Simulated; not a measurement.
# AlH8: a trial structure relaxed, part 2 of 4

Aim: relax a trial structure of AlH8 and see where it ends.

DFT PBE, scalar-relativistic, plane waves, PAW. The steps go on from the part before.

**3. Rough relaxation on the coarse mesh**

input.yaml, as its differences from that of step 2:

```diff
@@ -28 +28,6 @@
   eigenvalues: true
+relax:
+  adjacent_minimum: "off"
+  f_tol: 0.04
+  max_steps: 70
+  cell: { stress_tol: 0.4 }
```

On the command line:

```console
$ dft run input.yaml --threads 1 --pin off --max-ram 2048MiB --backend cpu --events-out ev --progress --plain --runs-dir out
```

What it wrote:

```text
Warning: RAYON_NUM_THREADS=1 ignored (pool sized by the plan → 1); use --threads N
Engine: dft, x86_64-unknown-linux-gnu
Pseudopotentials: kind: paw
Pseudopotential: Al, paw, valence charge 3, recommended cutoff 420 eV (normal), Al.paw
Pseudopotential: H, paw, valence charge 1, recommended cutoff 420 eV (normal), H.paw
Functional definition: PBE
  parameter kappa = 0.804
  parameter beta = 0.06672455060314922
  exchange = pbe_x(kappa = kappa, mu = beta*pi^2/3)
  correlation = pbe_c(beta = beta)
Crystal: 9 atoms, lattice volume = 71.267 Å³
Basis set: ecut = 420 eV, 1349 PW (Γ), exchange–correlation on 60×60×72 points (8 copies of the dense FFT grid, shifted against one another)
Bands: 15, of which v1, the nominal top of the filled ones, is band 6 counted from 1 (5 counted from 0)
Symmetry: 12 space group operations
Space group: P-6m2 (ITA 187), of the structure as read, at distance tolerance 4.1e-5 Å
k-points: 21 of 144 (time reversal used)
Non-local potential: Al, projectors of the file, l = 0: 2, l = 1: 2, l = 2: 1
Non-local potential: H, projectors of the file, l = 0: 2, l = 1: 1
PAW form: soft (Blöchl's): semilocal exchange-correlation on the pseudo side does not see the compensation charge
PAW one-centre angular grid: Al, 110 points (default); XC on 64 Gauss nodes
PAW one-centre angular grid: H, 110 points (default); XC on 64 Gauss nodes
Initial density: superposition of atomic densities (neutral atoms: chi_scale 0, normalization atom), corrected by the library's trained network
Initial wavefunctions: pseudopotential atomic-orbital guess
Functional: x = pbe(κ = 0.804, μ = 0.2195149727645171), c = pbe(β = 0.06672455060314922)
SCF iter   1: F=—  HF=-648.753260 eV  |F-HF|=—  |Δ(HF+E_count)|=         —  Δρ=1.73e-2  dr2=2.24e-1  ethr=1.77e-3  ⟨swp⟩=5.3  Hψ=1957  notcnv=0  defer=10
preconditioner: auto → LDOS  [metal: Δε(μ)=0.085 eV  Ē_g=12.025 eV  σ=0.100 eV  W_gap=0.42  n_scr=8 (ndim 8)  ℏωp=14.6 eV  f_vac=0.017  D(μ)=3.40/eV (n_scr^D=22)  β→1.0]
SCF iter   2: F=—  HF=-648.694573 eV  |F-HF|=—  |Δ(HF+E_count)|=   5.87e-2  Δρ=8.30e-3  dr2=6.69e-2  ethr=1.77e-3  ⟨swp⟩=2.0  Hψ=620  notcnv=0  defer=55
SCF iter   3: F=—  HF=-648.697483 eV  |F-HF|=—  |Δ(HF+E_count)|=   2.91e-3  Δρ=5.22e-3  dr2=3.22e-2  ethr=6.08e-4  ⟨swp⟩=2.0  Hψ=376  notcnv=0  defer=55
SCF iter   4: F=—  HF=-648.694102 eV  |F-HF|=—  |Δ(HF+E_count)|=   3.38e-3  Δρ=3.33e-3  dr2=1.29e-2  ethr=2.93e-4  ⟨swp⟩=1.7  Hψ=280  notcnv=0  defer=55
SCF iter   5: F=—  HF=-648.692087 eV  |F-HF|=—  |Δ(HF+E_count)|=   2.02e-3  Δρ=9.35e-4  dr2=1.15e-3  ethr=1.17e-4  ⟨swp⟩=1.0  Hψ=260  notcnv=0  defer=55
SCF iter   6: F=—  HF=-648.691852 eV  |F-HF|=—  |Δ(HF+E_count)|=   2.36e-4  Δρ=9.64e-5  dr2=1.45e-5  ethr=1.04e-5  ⟨swp⟩=1.0  Hψ=329  notcnv=0  defer=55
SCF iter   7: F=—  HF=-648.691863 eV  |F-HF|=—  |Δ(HF+E_count)|=   1.13e-5  Δρ=1.91e-5  dr2=2.64e-7  ethr=1.32e-7  ⟨swp⟩=2.5  Hψ=384  notcnv=0  defer=55
SCF iter   8: F=-648.691863 eV  HF=-648.691863 eV  |F-HF|=7.31e-9  |Δ(HF+E_count)|=   1.75e-7  Δρ=2.55e-6  dr2=7.48e-9  ethr=9.09e-10  ⟨swp⟩=8.9  Hψ=1758  notcnv=0
SCF 1 converged in 8 iterations: F = -648.691863 eV  dr2 = 7.48e-9
relax step   1: F+E_penalty+E_count = -648.69186311 eV  Δ(F+E_penalty+E_count) = +0.000e0 eV  max|allowed force component| = 9.167e0 eV/Å  Δτ_max = 0.0000 Å  P = +41.634 GPa  Ω = 71.267 Å³  (8 SCF iters, dr2 threshold 1.00e-7 eV, accepted)
Crystal: 9 atoms, lattice volume = 74.491 Å³
Basis set: ecut = 420 eV, 1463 PW (Γ), exchange–correlation on 60×60×72 points (8 copies of the dense FFT grid, shifted against one another)
Initial density: handed on by an earlier stage of this run
Initial wavefunctions: those handed on with the density
SCF iter   1: F=—  HF=-654.188877 eV  |F-HF|=—  |Δ(HF+E_count)|=         —  Δρ=3.95e-2  dr2=9.64e-1  ethr=3.10e-3  ⟨swp⟩=4.3  Hψ=1683  notcnv=0  defer=6
preconditioner: auto → LDOS  [metal: Δε(μ)=0.042 eV  Ē_g=12.272 eV  σ=0.100 eV  W_gap=0.23  n_scr=8 (ndim 8)  ℏωp=14.3 eV  f_vac=0.050  D(μ)=4.10/eV (n_scr^D=40)  β→1.0]
SCF iter   2: F=—  HF=-653.874712 eV  |F-HF|=—  |Δ(HF+E_count)|=   3.14e-1  Δρ=1.20e-2  dr2=1.34e-1  ethr=3.10e-3  ⟨swp⟩=3.2  Hψ=696  notcnv=0  defer=67
SCF iter   3: F=—  HF=-653.842951 eV  |F-HF|=—  |Δ(HF+E_count)|=   3.18e-2  Δρ=2.46e-3  dr2=8.40e-3  ethr=1.21e-3  ⟨swp⟩=2.1  Hψ=508  notcnv=0  defer=67
SCF iter   4: F=—  HF=-653.842725 eV  |F-HF|=—  |Δ(HF+E_count)|=   2.26e-4  Δρ=1.08e-3  dr2=1.67e-3  ethr=7.64e-5  ⟨swp⟩=1.9  Hψ=454  notcnv=0  defer=64
SCF iter   5: F=—  HF=-653.842638 eV  |F-HF|=—  |Δ(HF+E_count)|=   8.75e-5  Δρ=3.81e-4  dr2=1.51e-4  ethr=1.52e-5  ⟨swp⟩=1.0  Hψ=251  notcnv=0  defer=64
SCF iter   6: F=—  HF=-653.842604 eV  |F-HF|=—  |Δ(HF+E_count)|=   3.32e-5  Δρ=1.55e-4  dr2=2.33e-5  ethr=1.37e-6  ⟨swp⟩=1.0  Hψ=251  notcnv=0  defer=64
SCF iter   7: F=-653.842606 eV  HF=-653.842606 eV  |F-HF|=1.14e-7  |Δ(HF+E_count)|=   1.21e-6  Δρ=2.47e-5  dr2=7.34e-7  ethr=8.18e-9  ⟨swp⟩=9.0  Hψ=1955  notcnv=0
SCF 2 converged in 7 iterations: F = -653.842606 eV  dr2 = 7.34e-7
relax step   2: F+E_penalty+E_count = -653.84260579 eV  Δ(F+E_penalty+E_count) = -5.151e0 eV  max|allowed force component| = 4.710e0 eV/Å  Δτ_max = 0.1950 Å  P = +26.105 GPa  Ω = 74.491 Å³  energy of the carried Pulay correction = -5.011e-3 eV  (7 SCF iters, dr2 threshold 9.00e-7 eV, accepted)
Crystal: 9 atoms, lattice volume = 82.691 Å³
Basis set: ecut = 420 eV, 1607 PW (Γ), exchange–correlation on 60×60×72 points (8 copies of the dense FFT grid, shifted against one another)
SCF iter   1: F=—  HF=-656.293166 eV  |F-HF|=—  |Δ(HF+E_count)|=         —  Δρ=4.92e-2  dr2=3.67e0  ethr=3.10e-3  ⟨swp⟩=5.1  Hψ=1659  notcnv=0  defer=1
preconditioner: auto → LDOS  [metal: Δε(μ)=0.057 eV  Ē_g=11.247 eV  σ=0.100 eV  W_gap=0.31  n_scr=8 (ndim 8)  ℏωp=13.5 eV  f_vac=0.051  D(μ)=5.52/eV (n_scr^D=58)  β→1.0]
SCF iter   2: F=—  HF=-655.949849 eV  |F-HF|=—  |Δ(HF+E_count)|=   3.43e-1  Δρ=1.02e-2  dr2=1.10e-1  ethr=3.10e-3  ⟨swp⟩=2.1  Hψ=621  notcnv=0  defer=59
SCF iter   3: F=—  HF=-655.988981 eV  |F-HF|=—  |Δ(HF+E_count)|=   3.91e-2  Δρ=3.31e-3  dr2=1.46e-2  ethr=9.99e-4  ⟨swp⟩=2.0  Hψ=390  notcnv=0  defer=59
SCF iter   4: F=—  HF=-655.989563 eV  |F-HF|=—  |Δ(HF+E_count)|=   5.82e-4  Δρ=1.19e-3  dr2=2.32e-3  ethr=1.32e-4  ⟨swp⟩=2.0  Hψ=334  notcnv=0  defer=59
SCF iter   5: F=—  HF=-655.989401 eV  |F-HF|=—  |Δ(HF+E_count)|=   1.61e-4  Δρ=7.35e-4  dr2=8.41e-4  ethr=2.11e-5  ⟨swp⟩=1.0  Hψ=256  notcnv=0  defer=59
SCF iter   6: F=—  HF=-655.989392 eV  |F-HF|=—  |Δ(HF+E_count)|=   9.78e-6  Δρ=2.38e-4  dr2=7.83e-5  ethr=7.64e-6  ⟨swp⟩=1.0  Hψ=315  notcnv=0  defer=59
SCF iter   7: F=—  HF=-655.989385 eV  |F-HF|=—  |Δ(HF+E_count)|=   6.45e-6  Δρ=6.20e-5  dr2=4.65e-6  ethr=7.12e-7  ⟨swp⟩=1.0  Hψ=256  notcnv=0  defer=59
SCF iter   8: F=-655.989384 eV  HF=-655.989385 eV  |F-HF|=3.43e-7  |Δ(HF+E_count)|=   2.56e-7  Δρ=1.64e-5  dr2=4.51e-7  ethr=8.18e-9  ⟨swp⟩=9.6  Hψ=1872  notcnv=0
SCF 3 converged in 8 iterations: F = -655.989384 eV  dr2 = 4.51e-7
relax step   3: F+E_penalty+E_count = -655.98938449 eV  Δ(F+E_penalty+E_count) = -2.147e0 eV  max|allowed force component| = 2.242e0 eV/Å  Δτ_max = 0.1080 Å  P = +9.302 GPa  Ω = 82.691 Å³  energy of the carried Pulay correction = -1.681e-2 eV  (8 SCF iters, dr2 threshold 9.00e-7 eV, accepted)
[... from here on, the SCF cycles and remarks between the steps are left out ...]
relax step   4: F+E_penalty+E_count = -656.80421145 eV  Δ(F+E_penalty+E_count) = -8.148e-1 eV  max|allowed force component| = 2.052e0 eV/Å  Δτ_max = 0.1218 Å  P = +2.388 GPa  Ω = 90.333 Å³  energy of the carried Pulay correction = -2.675e-2 eV  (7 SCF iters, dr2 threshold 9.00e-7 eV, accepted)
relax step   5: F+E_penalty+E_count = -657.44990971 eV  Δ(F+E_penalty+E_count) = -6.457e-1 eV  max|allowed force component| = 2.459e0 eV/Å  Δτ_max = 0.1636 Å  P = -0.502 GPa  Ω = 88.576 Å³  energy of the carried Pulay correction = -2.454e-2 eV  (8 SCF iters, dr2 threshold 9.00e-7 eV, accepted)
relax step   6: F+E_penalty+E_count = -658.67529991 eV  Δ(F+E_penalty+E_count) = -1.225e0 eV  max|allowed force component| = 1.956e0 eV/Å  Δτ_max = 0.1887 Å  P = +0.720 GPa  Ω = 86.917 Å³  energy of the carried Pulay correction = -2.242e-2 eV  (8 SCF iters, dr2 threshold 9.00e-7 eV, accepted)
relax step   7: F+E_penalty+E_count = -655.72753262 eV  Δ(F+E_penalty+E_count) = +2.948e0 eV  max|allowed force component| = 3.284e1 eV/Å  Δτ_max = 0.1947 Å  P = +10.798 GPa  Ω = 88.258 Å³  energy of the carried Pulay correction = -2.414e-2 eV  (7 SCF iters, dr2 threshold 9.00e-7 eV, rejected (line search))
relax step   8: F+E_penalty+E_count = -658.99322171 eV  Δ(F+E_penalty+E_count) = -3.179e-1 eV  max|allowed force component| = 1.720e0 eV/Å  Δτ_max = 0.0933 Å  P = +2.072 GPa  Ω = 90.824 Å³  energy of the carried Pulay correction = -2.735e-2 eV  (9 SCF iters, accepted)
relax step   9: F+E_penalty+E_count = -659.14567522 eV  Δ(F+E_penalty+E_count) = -1.525e-1 eV  max|allowed force component| = 1.019e0 eV/Å  Δτ_max = 0.0374 Å  P = +1.473 GPa  Ω = 96.780 Å³  energy of the carried Pulay correction = -3.443e-2 eV  (7 SCF iters, dr2 threshold 9.00e-7 eV, accepted)
relax step  10: F+E_penalty+E_count = -659.25092850 eV  Δ(F+E_penalty+E_count) = -1.053e-1 eV  max|allowed force component| = 3.692e-1 eV/Å  Δτ_max = 0.0507 Å  P = +1.130 GPa  Ω = 106.127 Å³  energy of the carried Pulay correction = -4.461e-2 eV  (7 SCF iters, dr2 threshold 9.00e-7 eV, accepted)
relax step  11: F+E_penalty+E_count = -659.26754392 eV  Δ(F+E_penalty+E_count) = -1.662e-2 eV  max|allowed force component| = 4.471e-1 eV/Å  Δτ_max = 0.0102 Å  P = +0.355 GPa  Ω = 111.682 Å³  energy of the carried Pulay correction = -5.018e-2 eV  (7 SCF iters, dr2 threshold 9.00e-7 eV, accepted)
relax step  12: F+E_penalty+E_count = -659.27269625 eV  Δ(F+E_penalty+E_count) = -5.152e-3 eV  max|allowed force component| = 9.018e-2 eV/Å  Δτ_max = 0.0106 Å  P = +0.097 GPa  Ω = 115.122 Å³  energy of the carried Pulay correction = -5.347e-2 eV  (6 SCF iters, dr2 threshold 9.00e-7 eV, accepted)
relax step  13: F+E_penalty+E_count = -659.27225255 eV  Δ(F+E_penalty+E_count) = +4.437e-4 eV  max|allowed force component| = 6.365e-3 eV/Å  Δτ_max = 0.0019 Å  P = -0.001 GPa  Ω = 116.010 Å³  energy of the carried Pulay correction = -5.430e-2 eV  (6 SCF iters, dr2 threshold 5.08e-7 eV, accepted)
relax step  14: F+E_penalty+E_count = -659.52896984 eV  Δ(F+E_penalty+E_count) = -2.567e-1 eV  max|allowed force component| = 9.641e-2 eV/Å  Δτ_max = 0.0000 Å  P = +1.068 GPa  Ω = 116.010 Å³  stress off target by 1.49e0 GPa  SCF on the basis re-selected at this cell (its energy is not comparable with the rows above)  (7 SCF iters)
relax step  15: F+E_penalty+E_count = -659.60066307 eV  Δ(F+E_penalty+E_count) = -7.169e-2 eV  max|allowed force component| = 8.359e-2 eV/Å  Δτ_max = 0.0479 Å  P = +0.565 GPa  Ω = 127.696 Å³  energy of the carried Pulay correction = -1.252e-2 eV  (7 SCF iters, dr2 threshold 9.00e-7 eV, accepted)
relax step  16: F+E_penalty+E_count = -659.62913641 eV  Δ(F+E_penalty+E_count) = -2.847e-2 eV  max|allowed force component| = 7.974e-2 eV/Å  Δτ_max = 0.0535 Å  P = +0.539 GPa  Ω = 141.273 Å³  energy of the carried Pulay correction = -3.199e-2 eV  (7 SCF iters, dr2 threshold 9.00e-7 eV, accepted)
relax step  17: F+E_penalty+E_count = -659.62141318 eV  Δ(F+E_penalty+E_count) = +7.723e-3 eV  max|allowed force component| = 6.479e-2 eV/Å  Δτ_max = 0.0248 Å  P = -0.057 GPa  Ω = 156.358 Å³  energy of the carried Pulay correction = -5.640e-2 eV  (7 SCF iters, dr2 threshold 9.00e-7 eV, accepted)
relax step  18: F+E_penalty+E_count = -659.61687243 eV  Δ(F+E_penalty+E_count) = +4.541e-3 eV  max|allowed force component| = 4.265e-1 eV/Å  Δτ_max = 0.0184 Å  P = -0.178 GPa  Ω = 157.719 Å³  energy of the carried Pulay correction = -5.852e-2 eV  (7 SCF iters, dr2 threshold 2.62e-7 eV, rejected (line search))
relax step  19: F+E_penalty+E_count = -659.62320002 eV  Δ(F+E_penalty+E_count) = -1.787e-3 eV  max|allowed force component| = 3.443e-2 eV/Å  Δτ_max = 0.0073 Å  P = -0.025 GPa  Ω = 156.702 Å³  energy of the carried Pulay correction = -5.696e-2 eV  (8 SCF iters, accepted)
relax step  20: F+E_penalty+E_count = -659.69436633 eV  Δ(F+E_penalty+E_count) = -7.117e-2 eV  max|allowed force component| = 4.119e-2 eV/Å  Δτ_max = 0.0000 Å  P = +0.154 GPa  Ω = 156.702 Å³  stress off target by 1.88e-1 GPa  SCF on the basis re-selected at this cell (its energy is not comparable with the rows above)  (7 SCF iters)
relax step  21: F+E_penalty+E_count = -659.69013235 eV  Δ(F+E_penalty+E_count) = +4.234e-3 eV  max|allowed force component| = 1.899e-1 eV/Å  Δτ_max = 0.0128 Å  P = +0.583 GPa  Ω = 156.702 Å³  (7 SCF iters, dr2 threshold 1.06e-7 eV, rejected (line search))
relax step  22: F+E_penalty+E_count = -659.69446374 eV  Δ(F+E_penalty+E_count) = -9.741e-5 eV  max|allowed force component| = 5.713e-2 eV/Å  Δτ_max = 0.0035 Å  P = +0.233 GPa  Ω = 156.702 Å³  (7 SCF iters, accepted)
relax step  23: F+E_penalty+E_count = -659.69321275 eV  Δ(F+E_penalty+E_count) = +1.251e-3 eV  max|allowed force component| = 1.760e-1 eV/Å  Δτ_max = 0.0052 Å  P = +0.185 GPa  Ω = 156.702 Å³  (6 SCF iters, dr2 threshold 2.04e-7 eV, rejected (line search))
relax step  24: F+E_penalty+E_count = -659.69456732 eV  Δ(F+E_penalty+E_count) = -1.036e-4 eV  max|allowed force component| = 1.207e-2 eV/Å  Δτ_max = 0.0013 Å  P = +0.223 GPa  Ω = 156.702 Å³  (7 SCF iters, accepted)
relax step  25: F+E_penalty+E_count = -659.69593400 eV  Δ(F+E_penalty+E_count) = -1.367e-3 eV  max|allowed force component| = 3.256e-3 eV/Å  Δτ_max = 0.0048 Å  P = +0.201 GPa  Ω = 158.038 Å³  energy of the carried Pulay correction = -9.428e-4 eV  (7 SCF iters, accepted)
relax step  26: F+E_penalty+E_count = -659.69744565 eV  Δ(F+E_penalty+E_count) = -1.512e-3 eV  max|allowed force component| = 3.253e-3 eV/Å  Δτ_max = 0.0073 Å  P = +0.179 GPa  Ω = 160.466 Å³  energy of the carried Pulay correction = -2.742e-3 eV  (8 SCF iters, accepted)
relax step  27: F+E_penalty+E_count = -659.69870903 eV  Δ(F+E_penalty+E_count) = -1.263e-3 eV  max|allowed force component| = 1.676e-3 eV/Å  Δτ_max = 0.0113 Å  P = +0.152 GPa  Ω = 164.614 Å³  energy of the carried Pulay correction = -6.078e-3 eV  (8 SCF iters, accepted)
Basis set: ecut = 420 eV, 3211 PW (Γ), exchange–correlation on 80×80×80 points (8 copies of the dense FFT grid, shifted against one another)
iter 1 solved again at ethr=6.79e-7 eV; its pass at ethr=3.10e-3 eV (dr2=7.47e-5 eV) is discarded
SCF iter   1: F=—  HF=-659.699687 eV  |F-HF|=—  |Δ(HF+E_count)|=         —  Δρ=2.29e-4  dr2=5.74e-6  ethr=6.79e-7  ⟨swp⟩=3.3  Hψ=2928  notcnv=0
preconditioner: auto → LDOS  [metal: Δε(μ)=0.015 eV  Ē_g=9.819 eV  σ=0.100 eV  W_gap=0.08  n_scr=20 (ndim 8)  ℏωp=9.6 eV  f_vac=0.125  D(μ)=6.62/eV (n_scr^D=58)  β→1.0]
SCF iter   2: F=—  HF=-659.704854 eV  |F-HF|=—  |Δ(HF+E_count)|=   5.17e-3  Δρ=1.47e-5  dr2=9.32e-7  ethr=5.22e-8  ⟨swp⟩=3.3  Hψ=672  notcnv=0
SCF iter   3: F=—  HF=-659.704852 eV  |F-HF|=—  |Δ(HF+E_count)|=   2.30e-6  Δρ=6.38e-6  dr2=1.34e-7  ethr=8.47e-9  ⟨swp⟩=2.8  Hψ=420  notcnv=0
SCF iter   4: F=—  HF=-659.704852 eV  |F-HF|=—  |Δ(HF+E_count)|=   4.51e-7  Δρ=3.99e-6  dr2=4.60e-8  ethr=1.22e-9  ⟨swp⟩=2.3  Hψ=377  notcnv=0
SCF iter   5: F=—  HF=-659.704852 eV  |F-HF|=—  |Δ(HF+E_count)|=   5.98e-9  Δρ=2.84e-6  dr2=2.50e-8  ethr=4.18e-10  ⟨swp⟩=1.0  Hψ=315  notcnv=0
SCF iter   6: F=-659.704852 eV  HF=-659.704852 eV  |F-HF|=1.35e-9  |Δ(HF+E_count)|=   6.30e-9  Δρ=9.49e-7  dr2=3.12e-9  ethr=5.24e-11  ⟨swp⟩=3.4  Hψ=1050  notcnv=0
SCF 28 converged in 6 iterations: F = -659.704852 eV  dr2 = 3.12e-9
relax step  28: F+E_penalty+E_count = -659.70485213 eV  Δ(F+E_penalty+E_count) = -6.143e-3 eV  max|allowed force component| = 2.972e-3 eV/Å  Δτ_max = 0.0000 Å  P = +0.152 GPa  Ω = 164.614 Å³  stress off target by 1.74e-1 GPa  SCF on the basis re-selected at this cell (its energy is not comparable with the rows above)  (6 SCF iters)
basis re-selected at this cell: Δ(F+E_penalty+E_count) = -6.143e-3 eV, ΔP = +0.000 GPa vs the last step (what re-selecting the basis moved, of the pressure what is left beyond the Pulay correction that the steps carried, after the strain that the cell walked since its last selection, with what the two solves' SCF thresholds leave and, on support functions, any second-order correction that the steps lacked; it is no measure of the basis error at this ecutwfc). The dense FFT grid was sized anew with the basis: this SCF ran on 40×40×40 points, the steps before it on 40×40×36, so part of this shift can come from that change (see relax.cell in the input reference). This SCF's stress stands 1.74e-1 GPa from its target on what of the cell is left free (relax.cell.stress_tol is 4.00e-1 GPa) and its largest allowed force component is 2.97e-3 eV/Å (relax.f_tol is 4.00e-2 eV/Å): within both
SCF converged after 6 iterations
Free energy (F): -659.704852 eV
Harris-Foulkes:  -659.704852 eV  (|F-HF|=1.35e-9)
Internal energy: -659.671687 eV  (E = F + TS)
E sigma→0 (E₀):  -659.688270 eV
Entropy (-TS):   -0.033165 eV (-3.685 meV/atom)
Fermi energy:    -3.794123 eV
--- Per-component energies (eV) ---
  E_band       = -76.764455
  E_kinetic    = 124.484647
  E_local      = -229.081614  (includes V_loc(G=0)·N_el)
  E_nonlocal   = 23.503515
  E_hartree    = 63.711139
  E_xc         = -106.170457
  E_vxc        = -114.077450  (∫ρ·V_xc dr)
  E_paw        = -471.720767  (= ΣΔE_a)
  E_vpaw       = -9.006688  (= ΣTr[D̂ρ^β])
  E_aug_tail   = -0.009347  (compensation charges beyond the density's cutoff)
  E_ewald      = -64.388804
  E_smearing   = -0.033165  (= −TS)
  E_closure    = 0.000000  (closes the sum)
  Σ components = -659.704852   (vs F -659.704852, Δ=0.00e0)
--- Forces (eV/Å), atoms counted from 1 ---
  atom   1  Al     0.00000000     0.00000000     0.00000000
  atom   2  H      0.00117936    -0.00068091     0.00000000
  atom   3  H      0.00000000     0.00136181     0.00000000
  atom   4  H     -0.00117936    -0.00068091     0.00000000
  atom   5  H      0.00000000    -0.00000000     0.00297214
  atom   6  H      0.00000000    -0.00000000    -0.00297214
  atom   7  H      0.00000000     0.00000000     0.00000000
  atom   8  H      0.00000000     0.00000000     0.00294722
  atom   9  H      0.00000000     0.00000000    -0.00294722
  max |Σ_I F_I| component: 2.27e-17 eV/Å
--- Stress (GPa, compression-positive) ---
        0.174218       0.000000       0.000000
        0.000000       0.174218       0.000000
        0.000000       0.000000       0.107266
  P = ⅓ Tr σ = 0.1519 GPa (1.519 kbar)
--- Band table (eV; the first three rows and the last of 21) ---
  k-point 0: bands = ["-10.4540", "-8.4399", "-7.1145", "-4.9507", "-4.9507", "-3.8468", "-1.6492", "2.2333", "2.2333", "2.2609", "3.8455", "4.0404", "4.9791", "4.9791", "5.8136"]
  k-point 1: bands = ["-10.3021", "-8.6006", "-7.3244", "-4.9328", "-4.9328", "-3.8876", "-0.7600", "1.7040", "2.3955", "2.3955", "3.0113", "3.8856", "3.8856", "5.1838", "6.1351"]
  k-point 2: bands = ["-10.0971", "-8.8465", "-7.4743", "-4.9147", "-4.9147", "-3.8961", "0.6337", "0.8758", "2.6227", "2.6227", "3.2393", "3.3307", "3.3307", "3.6445", "5.5027"]
  k-point 20: bands = ["-10.0831", "-8.1869", "-8.1658", "-5.4107", "-4.8542", "-3.9153", "1.1169", "1.2123", "1.2962", "3.3105", "3.4057", "4.1055", "4.9125", "4.9865", "5.3116"]
--- Relaxed structure (25 steps of the walk, 21 accepted, 3 SCFs on fresh bases) ---
  F+E_penalty+E_count = -659.70485213 eV   max|allowed force component| = 2.972e-3 eV/Å   (the final SCF, on the basis selected at the relaxed cell)
  cell:  # Å, volume = 164.6139 Å³
    - [5.918900368628754, -7.158123778974738e-33, 0.0]
    - [-2.959450184314377, 5.125918081701579, 0.0]
    - [0.0, 0.0, 5.425674255702276]
  atoms:
    - { symbol: Al, position: [-1.5542641893772157e-17, -2.161629750795561e-18, 0.49999999999999994] }
    - { symbol: H, position: [0.8440177309647465, 0.1559822690352537, 0.49999999999999994] }
    - { symbol: H, position: [0.8440177309647464, 0.6880354619294926, 0.49999999999999994] }
    - { symbol: H, position: [0.3119645380705073, 0.15598226903525364, 0.49999999999999994] }
    - { symbol: H, position: [-1.554264189377216e-17, -2.161629750795564e-18, 0.9309840628254153] }
    - { symbol: H, position: [-1.554264189377216e-17, -2.161629750795564e-18, 0.0690159371745843] }
    - { symbol: H, position: [0.6666666666666667, 0.3333333333333333, -4.1400096482025125e-19] }
    - { symbol: H, position: [0.3333333333333333, 0.6666666666666666, 0.43103404120645833] }
    - { symbol: H, position: [0.3333333333333333, 0.6666666666666666, 0.5689659587935416] }
```

Run time: 98 s. Hardware: 1 thread of Intel Xeon Platinum 8259CL at 2.50GHz (Skylake/Cascade Lake), shared host; peak memory 0.45 GiB.

Step by step:

| step | E - E(step 1) (eV/cell) | largest force component (eV/Å) | pressure (GPa) | volume (Å³) |
| --- | --- | --- | --- | --- |
| 1 | 0.0000 | 9.1668 | 41.63 | 71.27 |
| 2 | -5.1507 | 4.7102 | 26.11 | 74.49 |
| 3 | -7.2975 | 2.2418 | 9.30 | 82.69 |
| 4 | -8.1123 | 2.0520 | 2.39 | 90.33 |
| 5 | -8.7580 | 2.4591 | -0.50 | 88.58 |
| 6 | -9.9834 | 1.9558 | 0.72 | 86.92 |
| 7 | -7.0357 | 32.8363 | 10.80 | 88.26 |
| 8 | -10.3014 | 1.7197 | 2.07 | 90.82 |
| 9 | -10.4538 | 1.0193 | 1.47 | 96.78 |
| 10 | -10.5591 | 0.3692 | 1.13 | 106.13 |
| 11 | -10.5757 | 0.4471 | 0.35 | 111.68 |
| 12 | -10.5808 | 0.0902 | 0.10 | 115.12 |
| 13 | -10.5804 | 0.0064 | 0.00 | 116.01 |
| 14 | -10.8371 | 0.0964 | 1.07 | 116.01 |
| 15 | -10.9088 | 0.0836 | 0.57 | 127.70 |
| 16 | -10.9373 | 0.0797 | 0.54 | 141.27 |
| 17 | -10.9295 | 0.0648 | -0.06 | 156.36 |
| 18 | -10.9250 | 0.4265 | -0.18 | 157.72 |
| 19 | -10.9313 | 0.0344 | -0.03 | 156.70 |
| 20 | -11.0025 | 0.0412 | 0.15 | 156.70 |
| 21 | -10.9983 | 0.1899 | 0.58 | 156.70 |
| 22 | -11.0026 | 0.0571 | 0.23 | 156.70 |
| 23 | -11.0014 | 0.1760 | 0.19 | 156.70 |
| 24 | -11.0027 | 0.0121 | 0.22 | 156.70 |
| 25 | -11.0041 | 0.0033 | 0.20 | 158.04 |
| 26 | -11.0056 | 0.0033 | 0.18 | 160.47 |
| 27 | -11.0068 | 0.0017 | 0.15 | 164.61 |
| 28 | -11.0130 | 0.0030 | 0.15 | 164.61 |

Step 1 is the start. Steps 14, 20, 28 each repeat the geometry before them on a plane-wave basis chosen anew, so the energy can jump there without any move. Steps 7, 18, 21, 23 were tried and not accepted. The walk judges its steps with a correction for the finite basis (Pulay term) that this column leaves out, so accepted steps can climb here and lower ones be refused.

|  | before | after | change |
| --- | --- | --- | --- |
| a (Å) | 4.128 | 5.919 | +43.4 % |
| b (Å) | 4.128 | 5.919 | +43.4 % |
| c (Å) | 4.830 | 5.426 | +12.3 % |
| volume (Å³/atom) | 7.92 | 18.29 | +131.0 % |
| shortest distance (Å) | 1.069 | 0.748 | -30.0 % |
| space group (0.01 Å) | P-6m2 | P-6m2 | same |

The end holds layers, chains or molecules that no bond joins, and this functional has no dispersion term, so the space between them comes out too large.

The run keeps the 12 symmetry operations of the start, so it could not have lowered the symmetry.

(Continued in part 3 of 4.)
